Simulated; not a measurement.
# Zn5CdSe6: the cost of one run

Method: DFT PBE, scalar-relativistic, plane waves, PAW.

**1. The starting structure**

Symmetry: P31m, No. 157, trigonal system. The conventional cell has a = 7.106 Å, b = 7.106 Å, c = 6.726 Å, α = 90.00°, β = 90.00°, γ = 120.00°. Zn (site symmetry 3) has 4 Se at 2.47 to 2.49 Å in its first shell of neighbours. Around Zn (site symmetry m) lie 4 Se at 2.49 to 2.50 Å. Cd (site symmetry 3m) has 4 Se at 2.66 to 2.67 Å in its first shell of neighbours. Se (site symmetry 3m) has 3 Zn at 2.50 Å and 1 Cd at 2.67 Å in its first shell of neighbours. Se (site symmetry 3) has 4 Zn at 2.49 to 2.50 Å in its first shell of neighbours. Around Se (site symmetry m) lie 3 Zn at 2.47 to 2.49 Å and 1 Cd at 2.66 Å.

Coordinates:

```
Zn Cd Se
1.0
     7.10577    0.00000    0.00000
    -3.55289    6.15378    0.00000
     0.00000    0.00000    6.72624
Zn Cd Se
5 1 6
Direct
  0.66667 0.33333 0.00565
  0.33333 0.66667 0.00565
  0.33891 0.00000 0.50466
  0.00000 0.33891 0.50466
  0.66109 0.66109 0.50466
  0.00000 0.00000 0.00636
  0.00000 0.00000 0.40327
  0.66667 0.33333 0.37631
  0.33333 0.66667 0.37631
  0.35267 0.00000 0.87416
  0.00000 0.35267 0.87416
  0.64733 0.64733 0.87416
```

The cell was relaxed beforehand at this level, from a generated guess; it is a trial structure. At a tolerance of 0.02 Å it has space group P31m (No. 157); it has 24.51 Å³/atom, an uncorrected energy of -0.69 eV/atom over the elements.

**2. Electronic structure at the relaxed geometry**

Input file input.yaml:

```yaml
crystal:
  lattice:
    - [7.1057714508, 0.0, 0.0]
    - [-3.5528857254, 6.1537785899, 0.0]
    - [0.0, 0.0, 6.726236423]
  atoms:
    - { symbol: Zn, position: [0.6666666667, 0.3333333333, 0.0056481359] }
    - { symbol: Zn, position: [0.3333333333, 0.6666666667, 0.0056481359] }
    - { symbol: Zn, position: [0.3389140824, 0.0, 0.5046605408] }
    - { symbol: Zn, position: [0.0, 0.3389140824, 0.5046605408] }
    - { symbol: Zn, position: [0.6610859176, 0.6610859176, 0.5046605408] }
    - { symbol: Cd, position: [0.0, 0.0, 0.0063575467] }
    - { symbol: Se, position: [0.0, 0.0, 0.4032736512] }
    - { symbol: Se, position: [0.6666666667, 0.3333333333, 0.3763114898] }
    - { symbol: Se, position: [0.3333333333, 0.6666666667, 0.3763114898] }
    - { symbol: Se, position: [0.3526718013, 0.0, 0.8741559561] }
    - { symbol: Se, position: [0.0, 0.3526718013, 0.8741559561] }
    - { symbol: Se, position: [0.6473281987, 0.6473281987, 0.8741559561] }
basis:
  ecutwfc: 420
kpoints:
  mp_grid: { grid: [6, 6, 4] }
  band_path:
    path:
      - [[0.0, 0.0, 0.0], [0.5, 0.0, 0.0], [0.33333333, 0.33333333, 0.0], [0.0, 0.0, 0.0], [0.0, 0.0, 0.5], [0.5, 0.0, 0.5], [0.33333333, 0.33333333, 0.5], [0.0, 0.0, 0.5]]
      - [[0.5, 0.0, 0.5], [0.5, 0.0, 0.0]]
      - [[0.33333333, 0.33333333, 0.5], [0.33333333, 0.33333333, 0.0], [0.33333333, 0.33333333, -0.5]]
    npoints: 10
hamiltonian:
  xc: pbe
scf:
  occupations: { method: gaussian, width: 0.02 }
  n_extra_bands: 30
output:
  forces: true
  stress: true
  eigenvalues: true
  populations: true
  dos: { projected: true, de: 0.02, nscf_kmesh: { grid: [9, 9, 6] } }
  bader: false
  write_density: true
  write_potential: true
  elf: true
  volumetric_format: npy
```

The run is started by

```console
> dft run input.yaml --threads 4 --pin off --max-ram 8192MiB --backend cpu --events-out ev --progress --plain --runs-dir out
```

Q: Estimate wall time and peak memory on 4 threads of Intel Xeon 6975P-C (Granite Rapids), shared host.

About 71 s, with a peak of 2.5 GiB.
